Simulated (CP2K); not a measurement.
# C2H6ClGeN (SMILES [H]/N=[C](/Cl)[GeH2][CH3]): a chain of runs, part 2 of 3

CP2K 2026.2. The steps go on from the part before.

## (3) A geometry optimisation at GFN2-xTB (held atoms (4, 3), held value 1.1932 angstrom, restraint k 0.5 a.u.) (run 2)

File molecule.pdb:

```
HETATM    1 C    MOL A   1      -1.338   0.163  -0.772  1.00  0.00           C
HETATM    2 Ge   MOL A   1       0.301  -0.666  -0.384  1.00  0.00          GE
HETATM    3 C    MOL A   1       1.235   0.382   0.903  1.00  0.00           C
HETATM    4 N    MOL A   1       0.862   0.605   2.014  1.00  0.00           N
HETATM    5 Cl   MOL A   1       2.846   1.022   0.491  1.00  0.00          CL
HETATM    6 H    MOL A   1      -1.192   1.239  -1.188  1.00  0.00           H
HETATM    7 H    MOL A   1      -1.963   0.290   0.148  1.00  0.00           H
HETATM    8 H    MOL A   1      -1.902  -0.372  -1.543  1.00  0.00           H
HETATM    9 H    MOL A   1       1.149  -0.762  -1.638  1.00  0.00           H
HETATM   10 H    MOL A   1       0.036  -2.076   0.213  1.00  0.00           H
HETATM   11 H    MOL A   1      -0.147   0.225   2.302  1.00  0.00           H
END
```

File qs.inp:

```
&GLOBAL
   PROJECT qs
   RUN_TYPE GEO_OPT
   PRINT_LEVEL LOW
&END GLOBAL

&FORCE_EVAL
   METHOD QS
   &DFT
      &QS
         METHOD XTB
         EPS_DEFAULT 1.0E-10
         &XTB
            GFN_TYPE TBLITE
            &TBLITE
               METHOD GFN2
            &END TBLITE
            CHECK_ATOMIC_CHARGES F
         &END XTB
      &END QS
      &POISSON
         PERIODIC NONE
         POISSON_SOLVER ANALYTIC
      &END POISSON
      # SCF settings
      &SCF
         SCF_GUESS ATOMIC
         EPS_SCF 1.0E-07
         MAX_SCF 150
         ADDED_MOS 8
         &DIAGONALIZATION
            ALGORITHM STANDARD
         &END DIAGONALIZATION
         &MIXING
            METHOD DIRECT_P_MIXING
            ALPHA 0.4
         &END MIXING
         &SMEAR ON
            METHOD FERMI_DIRAC
            ELECTRONIC_TEMPERATURE [K] 300
         &END SMEAR
      &END SCF
      # extra output
      &PRINT
         &MOMENTS
            PERIODIC F
            REFERENCE COM
            MAX_MOMENT 1
         &END MOMENTS
         &MULLIKEN OFF
         &END MULLIKEN
         &HIRSHFELD OFF
         &END HIRSHFELD
      &END PRINT
   &END DFT
   # atoms, cell and kinds
   &SUBSYS
      &CELL
         ABC 20.8 19.3 19.9
         PERIODIC NONE
      &END CELL
      &TOPOLOGY
         COORD_FILE_NAME molecule.pdb
         COORD_FILE_FORMAT PDB
         CONN_FILE_FORMAT OFF
         &CENTER_COORDINATES
         &END CENTER_COORDINATES
      &END TOPOLOGY
      &COLVAR
         &DISTANCE
            ATOMS 4 3
         &END DISTANCE
      &END COLVAR
   &END SUBSYS
&END FORCE_EVAL

# ionic moves
&MOTION
   &GEO_OPT
      OPTIMIZER BFGS
      MAX_ITER 100
      MAX_FORCE 0.001
      RMS_FORCE 6.7E-04
   &END GEO_OPT
   &CONSTRAINT
      &COLLECTIVE
         COLVAR 1
         INTERMOLECULAR T
         TARGET [angstrom] 1.1932
         &RESTRAINT
            K 0.5
         &END RESTRAINT
      &END COLLECTIVE
   &END CONSTRAINT
   # extra output
   &PRINT
      &TRAJECTORY
         &EACH
            GEO_OPT 1
         &END EACH
      &END TRAJECTORY
      &FORCES ON
         &EACH
            GEO_OPT 1
         &END EACH
      &END FORCES
      &RESTART OFF
      &END RESTART
      &RESTART_HISTORY OFF
      &END RESTART_HISTORY
   &END PRINT
&END MOTION
```

Started as:

```bash
$ OMP_NUM_THREADS=1 cp2k.psmp -i qs.inp > qs.out 2>&1
```

Standard output, cut to the lines that bear on the results:

```text
CP2K| version string:                                       CP2K version 2026.2
[...]
 GLOBAL| Method name                                                        CP2K
[...]
 GLOBAL| Run type                                                        GEO_OPT
[...]
                             - Atoms:                                         11
[...]
                             - Spherical basis functions:                     36
[...]
 Number of electrons:                                                         30
[...]
  *** SCF run converged in    21 steps ***
[...]
 ENERGY| Total FORCE_EVAL ( QS ) energy [hartree]            -16.670496168389583
[...]
 OPT| Step number                                                              0
[...]
 OPT| Total energy [hartree]                                      -16.6704961684
[...]
 OPT| Step number                                                             62
[...]
 OPT| Total energy [hartree]                                      -16.6920178852
[...]
 OPT| Step number                                                             63
[...]
  *** SCF run converged in     1 steps ***
[...]
 ENERGY| Total FORCE_EVAL ( QS ) energy [hartree]            -16.692017940301085
[...]
```

It took 2.3 s on 1 thread of Arm Neoverse V2, shared host.

Step by step:

```tsv
step	energy from the first frame kept (eV)
1	0.0000
4	-0.1587
7	-0.1670
10	-0.1723
13	-0.1742
16	-0.1761
19	-0.1777
22	-0.1801
25	-0.1873
28	-0.1971
31	-0.2105
34	-0.2159
37	-0.2201
40	-0.2249
43	-0.2279
46	-0.2294
49	-0.2302
52	-0.2303
55	-0.2306
58	-0.2309
61	-0.2309
64	-0.2309
```

After the run. Bond lengths: C1–Ge2 1.964 Å, Ge2–C3 1.986 Å, C3–N4 1.218 Å, C3–Cl5 1.733 Å, C1–H6 1.087 Å, C1–H7 1.087 Å, C1–H8 1.087 Å, Ge2–H9 1.502 Å, Ge2–H10 1.514 Å, N4–H11 1.017 Å. Some angles: C1–Ge2–C3 110.4°, Ge2–C3–N4 134.6°, Ge2–C3–Cl5 108.4°, N4–C3–Cl5 117.0°, C1–Ge2–H9 111.3°, C1–Ge2–H10 112.1°, C3–Ge2–H9 107.1°, C3–Ge2–H10 108.0°, Ge2–C1–H6 110.1°, Ge2–C1–H7 110.8°.

## (4) A structure relaxation at GFN2-xTB (held atoms (4, 3), held value 1.256 angstrom, restraint k 0.5 a.u.) (run 3)

File molecule.pdb:

```
HETATM    1 C    MOL A   1      -1.318   0.151  -0.830  1.00  0.00           C
HETATM    2 Ge   MOL A   1       0.321  -0.678  -0.442  1.00  0.00          GE
HETATM    3 C    MOL A   1       1.255   0.370   0.845  1.00  0.00           C
HETATM    4 N    MOL A   1       0.862   0.605   2.014  1.00  0.00           N
HETATM    5 Cl   MOL A   1       2.866   1.010   0.432  1.00  0.00          CL
HETATM    6 H    MOL A   1      -1.172   1.227  -1.247  1.00  0.00           H
HETATM    7 H    MOL A   1      -1.943   0.278   0.089  1.00  0.00           H
HETATM    8 H    MOL A   1      -1.882  -0.384  -1.601  1.00  0.00           H
HETATM    9 H    MOL A   1       1.168  -0.774  -1.697  1.00  0.00           H
HETATM   10 H    MOL A   1       0.056  -2.088   0.155  1.00  0.00           H
HETATM   11 H    MOL A   1      -0.147   0.225   2.302  1.00  0.00           H
END
```

File job.inp:

```
&GLOBAL
    PROJECT job
    RUN_TYPE GEO_OPT
    PRINT_LEVEL LOW
&END GLOBAL

&FORCE_EVAL
    METHOD Quickstep
    &DFT
        &QS
            METHOD XTB
            EPS_DEFAULT 1.0E-10
            &XTB
                GFN_TYPE TBLITE
                &TBLITE
                    METHOD GFN2
                &END TBLITE
                CHECK_ATOMIC_CHARGES F
            &END XTB
        &END QS
        &POISSON
            PERIODIC NONE
            POISSON_SOLVER ANALYTIC
        &END POISSON
        &SCF
            SCF_GUESS ATOMIC
            EPS_SCF 1.0E-07
            MAX_SCF 150
            ADDED_MOS 8
            &DIAGONALIZATION
                ALGORITHM STANDARD
            &END DIAGONALIZATION
            &MIXING
                METHOD DIRECT_P_MIXING
                ALPHA 0.4
            &END MIXING
            &SMEAR ON
                METHOD FERMI_DIRAC
                ELECTRONIC_TEMPERATURE [K] 300
            &END SMEAR
        &END SCF
        &PRINT
            &MOMENTS
                PERIODIC F
                REFERENCE COM
                MAX_MOMENT 1
            &END MOMENTS
            &MULLIKEN OFF
            &END MULLIKEN
            &HIRSHFELD OFF
            &END HIRSHFELD
        &END PRINT
    &END DFT
    &SUBSYS
        &CELL
            ABC 20.8 19.3 20
            PERIODIC NONE
        &END CELL
        &TOPOLOGY
            COORD_FILE_NAME molecule.pdb
            COORD_FILE_FORMAT PDB
            CONN_FILE_FORMAT OFF
            &CENTER_COORDINATES
            &END CENTER_COORDINATES
        &END TOPOLOGY
        &COLVAR
            &DISTANCE
                ATOMS 4 3
            &END DISTANCE
        &END COLVAR
    &END SUBSYS
&END FORCE_EVAL

&MOTION
    &GEO_OPT
        OPTIMIZER BFGS
        MAX_ITER 100
        MAX_FORCE 0.001
        RMS_FORCE 6.7E-04
    &END GEO_OPT
    &CONSTRAINT
        &COLLECTIVE
            COLVAR 1
            INTERMOLECULAR T
            TARGET [angstrom] 1.2560
            &RESTRAINT
                K 0.5
            &END RESTRAINT
        &END COLLECTIVE
    &END CONSTRAINT
    &PRINT
        &TRAJECTORY
            &EACH
                GEO_OPT 1
            &END EACH
        &END TRAJECTORY
        &FORCES ON
            &EACH
                GEO_OPT 1
            &END EACH
        &END FORCES
        &RESTART OFF
        &END RESTART
        &RESTART_HISTORY OFF
        &END RESTART_HISTORY
    &END PRINT
&END MOTION
```

Started as:

```bash
$ OMP_NUM_THREADS=1 cp2k.psmp -i job.inp > job.out 2>&1
```

Standard output, cut to the lines that bear on the results:

```text
CP2K| version string:                                       CP2K version 2026.2
[...]
 GLOBAL| Method name                                                        CP2K
[...]
 GLOBAL| Run type                                                        GEO_OPT
[...]
                             - Atoms:                                         11
[...]
                             - Spherical basis functions:                     36
[...]
 Number of electrons:                                                         30
[...]
  *** SCF run converged in    21 steps ***
[...]
 ENERGY| Total FORCE_EVAL ( QS ) energy [hartree]            -16.675143460395265
[...]
 OPT| Step number                                                              0
[...]
 OPT| Total energy [hartree]                                      -16.6751434604
[...]
 OPT| Step number                                                             62
[...]
 OPT| Total energy [hartree]                                      -16.6944022303
[...]
 OPT| Step number                                                             63
[...]
  *** SCF run converged in     4 steps ***
[...]
 ENERGY| Total FORCE_EVAL ( QS ) energy [hartree]            -16.694402258887362
[...]
```

It took 2.3 s on 1 thread of Arm Neoverse V2, shared host.

Steps, from the record of the run:

```tsv
step	energy from the first frame kept (eV)
1	0.0000
4	-0.1215
7	-0.1280
10	-0.1320
13	-0.1337
16	-0.1353
19	-0.1367
22	-0.1393
25	-0.1453
28	-0.1522
31	-0.1680
34	-0.1761
37	-0.1789
40	-0.1816
43	-0.1852
46	-0.1860
49	-0.1865
52	-0.1866
55	-0.1868
58	-0.1869
61	-0.1870
64	-0.1870
```

After the run. Bond lengths: C1–Ge2 1.964 Å, Ge2–C3 1.980 Å, C3–N4 1.253 Å, C3–Cl5 1.719 Å, C1–H6 1.087 Å, C1–H7 1.087 Å, C1–H8 1.087 Å, Ge2–H9 1.502 Å, Ge2–H10 1.513 Å, N4–H11 1.017 Å. Some angles: C1–Ge2–C3 110.1°, Ge2–C3–N4 133.4°, Ge2–C3–Cl5 109.7°, N4–C3–Cl5 116.9°, C1–Ge2–H9 111.5°, C1–Ge2–H10 112.4°, C3–Ge2–H9 107.0°, C3–Ge2–H10 107.8°, Ge2–C1–H6 110.1°, Ge2–C1–H7 110.8°.

## (5) A structure relaxation at GFN2-xTB (held atoms (4, 3), held value 1.3188 angstrom, restraint k 0.5 a.u.) (run 4)

File molecule.pdb:

```
HETATM    1 C    MOL A   1      -1.298   0.140  -0.889  1.00  0.00           C
HETATM    2 Ge   MOL A   1       0.341  -0.690  -0.501  1.00  0.00          GE
HETATM    3 C    MOL A   1       1.274   0.358   0.786  1.00  0.00           C
HETATM    4 N    MOL A   1       0.862   0.605   2.014  1.00  0.00           N
HETATM    5 Cl   MOL A   1       2.886   0.998   0.374  1.00  0.00          CL
HETATM    6 H    MOL A   1      -1.152   1.215  -1.305  1.00  0.00           H
HETATM    7 H    MOL A   1      -1.923   0.266   0.031  1.00  0.00           H
HETATM    8 H    MOL A   1      -1.862  -0.396  -1.660  1.00  0.00           H
HETATM    9 H    MOL A   1       1.188  -0.785  -1.755  1.00  0.00           H
HETATM   10 H    MOL A   1       0.076  -2.100   0.096  1.00  0.00           H
HETATM   11 H    MOL A   1      -0.147   0.225   2.302  1.00  0.00           H
END
```

File molecule.inp:

```
&GLOBAL
 PROJECT molecule
 RUN_TYPE GEO_OPT
 PRINT_LEVEL LOW
&END GLOBAL

&FORCE_EVAL
 METHOD Quickstep
 &DFT
  CHARGE 0
  MULTIPLICITY 1
  &QS
   METHOD XTB
   EPS_DEFAULT 1.0E-10
   &XTB
    GFN_TYPE TBLITE
    &TBLITE
     METHOD GFN2
    &END TBLITE
    CHECK_ATOMIC_CHARGES F
   &END XTB
  &END QS
  ! no periodic images
  &POISSON
   PERIODIC NONE
   POISSON_SOLVER ANALYTIC
  &END POISSON
  &SCF
   SCF_GUESS ATOMIC
   EPS_SCF 1.0E-07
   MAX_SCF 150
   ADDED_MOS 8
   &DIAGONALIZATION
    ALGORITHM STANDARD
   &END DIAGONALIZATION
   &MIXING
    METHOD DIRECT_P_MIXING
    ALPHA 0.4
   &END MIXING
   &SMEAR ON
    METHOD FERMI_DIRAC
    ELECTRONIC_TEMPERATURE [K] 300
   &END SMEAR
  &END SCF
  &PRINT
   &MOMENTS
    PERIODIC F
    REFERENCE COM
    MAX_MOMENT 1
   &END MOMENTS
   &MULLIKEN OFF
   &END MULLIKEN
   &HIRSHFELD OFF
   &END HIRSHFELD
  &END PRINT
 &END DFT
 &SUBSYS
  &CELL
   ABC [angstrom] 20.8 19.3 20.1
   PERIODIC NONE
  &END CELL
  &TOPOLOGY
   COORD_FILE_NAME molecule.pdb
   COORD_FILE_FORMAT PDB
   CONN_FILE_FORMAT OFF
   &CENTER_COORDINATES
   &END CENTER_COORDINATES
  &END TOPOLOGY
  &COLVAR
   &DISTANCE
    ATOMS 4 3
   &END DISTANCE
  &END COLVAR
 &END SUBSYS
&END FORCE_EVAL

! ionic moves
&MOTION
 &GEO_OPT
  OPTIMIZER BFGS
  MAX_ITER 100
  MAX_FORCE 0.001
  RMS_FORCE 6.7E-04
 &END GEO_OPT
 &CONSTRAINT
  &COLLECTIVE
   COLVAR 1
   INTERMOLECULAR T
   TARGET [angstrom] 1.3188
   &RESTRAINT
    K 0.5
   &END RESTRAINT
  &END COLLECTIVE
 &END CONSTRAINT
 &PRINT
  &TRAJECTORY
   &EACH
    GEO_OPT 1
   &END EACH
  &END TRAJECTORY
  &FORCES ON
   &EACH
    GEO_OPT 1
   &END EACH
  &END FORCES
  &RESTART OFF
  &END RESTART
  &RESTART_HISTORY OFF
  &END RESTART_HISTORY
 &END PRINT
&END MOTION
```

Started as:

```bash
$ OMP_NUM_THREADS=1 cp2k.psmp -i molecule.inp > molecule.out 2>&1
```

Standard output, cut to the lines that bear on the results:

```text
CP2K| version string:                                       CP2K version 2026.2
[...]
 GLOBAL| Method name                                                        CP2K
[...]
 GLOBAL| Run type                                                        GEO_OPT
[...]
                             - Atoms:                                         11
[...]
                             - Spherical basis functions:                     36
[...]
 Number of electrons:                                                         30
[...]
  *** SCF run converged in    20 steps ***
[...]
 ENERGY| Total FORCE_EVAL ( QS ) energy [hartree]            -16.669609214760857
[...]
 OPT| Step number                                                              0
[...]
 OPT| Total energy [hartree]                                      -16.6696092148
[...]
 OPT| Step number                                                             54
[...]
 OPT| Total energy [hartree]                                      -16.6911476663
[...]
 OPT| Step number                                                             55
[...]
  *** SCF run converged in     1 steps ***
[...]
 ENERGY| Total FORCE_EVAL ( QS ) energy [hartree]            -16.691147953367739
[...]
```

Wall time 2.1 s (1 thread of Arm Neoverse V2, shared host).

Step by step:

```tsv
step	energy from the first frame kept (eV)
1	0.0000
4	-0.1565
7	-0.1606
10	-0.1629
13	-0.1644
16	-0.1656
19	-0.1670
22	-0.1701
25	-0.1448
28	-0.1850
31	-0.1927
34	-0.2017
37	-0.2050
40	-0.2070
43	-0.2101
46	-0.2127
49	-0.2134
52	-0.2138
55	-0.2138
56	-0.2138
```

After the run. Bond lengths: C1–Ge2 1.964 Å, Ge2–C3 1.974 Å, C3–N4 1.293 Å, C3–Cl5 1.706 Å, C1–H6 1.087 Å, C1–H7 1.087 Å, C1–H8 1.087 Å, Ge2–H9 1.502 Å, Ge2–H10 1.511 Å, N4–H11 1.017 Å. Some angles: C1–Ge2–C3 109.9°, Ge2–C3–N4 132.2°, Ge2–C3–Cl5 111.1°, N4–C3–Cl5 116.7°, C1–Ge2–H9 111.6°, C1–Ge2–H10 112.7°, C3–Ge2–H9 106.6°, C3–Ge2–H10 107.6°, Ge2–C1–H6 110.1°, Ge2–C1–H7 110.8°.

## (6) A structure relaxation at GFN2-xTB (held atoms (4, 3), held value 1.3816 angstrom, restraint k 0.5 a.u.) (run 5)

File molecule.pdb:

```
HETATM    1 C    MOL A   1      -1.279   0.128  -0.947  1.00  0.00           C
HETATM    2 Ge   MOL A   1       0.360  -0.701  -0.559  1.00  0.00          GE
HETATM    3 C    MOL A   1       1.294   0.347   0.728  1.00  0.00           C
HETATM    4 N    MOL A   1       0.862   0.605   2.014  1.00  0.00           N
HETATM    5 Cl   MOL A   1       2.905   0.986   0.315  1.00  0.00          CL
HETATM    6 H    MOL A   1      -1.133   1.204  -1.363  1.00  0.00           H
HETATM    7 H    MOL A   1      -1.904   0.254  -0.028  1.00  0.00           H
HETATM    8 H    MOL A   1      -1.843  -0.408  -1.718  1.00  0.00           H
HETATM    9 H    MOL A   1       1.207  -0.797  -1.814  1.00  0.00           H
HETATM   10 H    MOL A   1       0.095  -2.112   0.038  1.00  0.00           H
HETATM   11 H    MOL A   1      -0.147   0.225   2.302  1.00  0.00           H
END
```

File calc.inp:

```
&GLOBAL
   PROJECT_NAME calc
   RUN_TYPE GEO_OPT
   PRINT_LEVEL LOW
&END
&FORCE_EVAL
   METHOD QS
   &DFT
      &QS
         METHOD XTB
         EPS_DEFAULT 1.0E-10
         &XTB
            GFN_TYPE TBLITE
            &TBLITE
               METHOD GFN2
            &END
            CHECK_ATOMIC_CHARGES F
         &END
      &END
      &POISSON
         PERIODIC NONE
         POISSON_SOLVER ANALYTIC
      &END
      # self-consistent field
      &SCF
         SCF_GUESS ATOMIC
         EPS_SCF 1.0E-07
         MAX_SCF 150
         ADDED_MOS 8
         &DIAGONALIZATION
            ALGORITHM STANDARD
         &END
         &MIXING
            METHOD DIRECT_P_MIXING
            ALPHA 0.4
         &END
         &SMEAR ON
            METHOD FERMI_DIRAC
            ELECTRONIC_TEMPERATURE [K] 300
         &END
      &END
      &PRINT
         &MOMENTS
            PERIODIC F
            REFERENCE COM
            MAX_MOMENT 1
         &END
         &MULLIKEN OFF
         &END
         &HIRSHFELD OFF
         &END
      &END
   &END
   &SUBSYS
      &CELL
         ABC 20.8 19.3 20.1
         PERIODIC NONE
      &END
      &TOPOLOGY
         COORD_FILE_NAME molecule.pdb
         COORD_FILE_FORMAT PDB
         CONN_FILE_FORMAT OFF
         &CENTER_COORDINATES
         &END
      &END
      &COLVAR
         &DISTANCE
            ATOMS 4 3
         &END
      &END
   &END
&END
&MOTION
   &GEO_OPT
      OPTIMIZER BFGS
      MAX_ITER 100
      MAX_FORCE 0.001
      RMS_FORCE 6.7E-04
   &END
   &CONSTRAINT
      &COLLECTIVE
         COLVAR 1
         INTERMOLECULAR T
         TARGET [angstrom] 1.3816
         &RESTRAINT
            K 0.5
         &END
      &END
   &END
   &PRINT
      &TRAJECTORY
         &EACH
            GEO_OPT 1
         &END
      &END
      &FORCES ON
         &EACH
            GEO_OPT 1
         &END
      &END
      &RESTART OFF
      &END
      &RESTART_HISTORY OFF
      &END
   &END
&END
```

Started as:

```bash
$ OMP_NUM_THREADS=1 cp2k.psmp -i calc.inp -o calc.out
```

Standard output, cut to the lines that bear on the results:

```text
CP2K| version string:                                       CP2K version 2026.2
[...]
 GLOBAL| Method name                                                        CP2K
[...]
 GLOBAL| Run type                                                        GEO_OPT
[...]
                             - Atoms:                                         11
[...]
                             - Spherical basis functions:                     36
[...]
 Number of electrons:                                                         30
[...]
  *** SCF run converged in    21 steps ***
[...]
 ENERGY| Total FORCE_EVAL ( QS ) energy [hartree]            -16.657456319642097
[...]
 OPT| Step number                                                              0
[...]
 OPT| Total energy [hartree]                                      -16.6574563196
[...]
 OPT| Step number                                                             65
[...]
 OPT| Total energy [hartree]                                      -16.6831434394
[...]
 OPT| Step number                                                             66
[...]
  *** SCF run converged in     1 steps ***
[...]
 ENERGY| Total FORCE_EVAL ( QS ) energy [hartree]            -16.683143491647911
[...]
```

It took 2.5 s on 1 thread of Arm Neoverse V2, shared host.

The path in brief:

```tsv
step	energy from the first frame kept (eV)
1	0.0000
4	-0.2437
7	-0.2499
10	-0.2512
13	-0.2525
16	-0.2537
19	-0.2549
22	-0.2583
25	-0.2026
28	-0.2712
31	-0.2804
34	-0.2896
37	-0.2936
40	-0.2949
43	-0.2968
46	-0.2981
49	-0.2985
52	-0.2987
55	-0.2987
58	-0.2987
61	-0.2988
64	-0.2988
67	-0.2988
```

After the run. Bond lengths: C1–Ge2 1.964 Å, Ge2–C3 1.968 Å, C3–N4 1.337 Å, C3–Cl5 1.693 Å, C1–H6 1.087 Å, C1–H7 1.087 Å, C1–H8 1.087 Å, Ge2–H9 1.502 Å, Ge2–H10 1.510 Å, N4–H11 1.018 Å. Some angles: C1–Ge2–C3 109.5°, Ge2–C3–N4 130.9°, Ge2–C3–Cl5 112.6°, N4–C3–Cl5 116.5°, C1–Ge2–H9 111.7°, C1–Ge2–H10 112.9°, C3–Ge2–H9 106.6°, C3–Ge2–H10 107.5°, Ge2–C1–H6 110.1°, Ge2–C1–H7 110.7°.

[end of part 2 of 3]
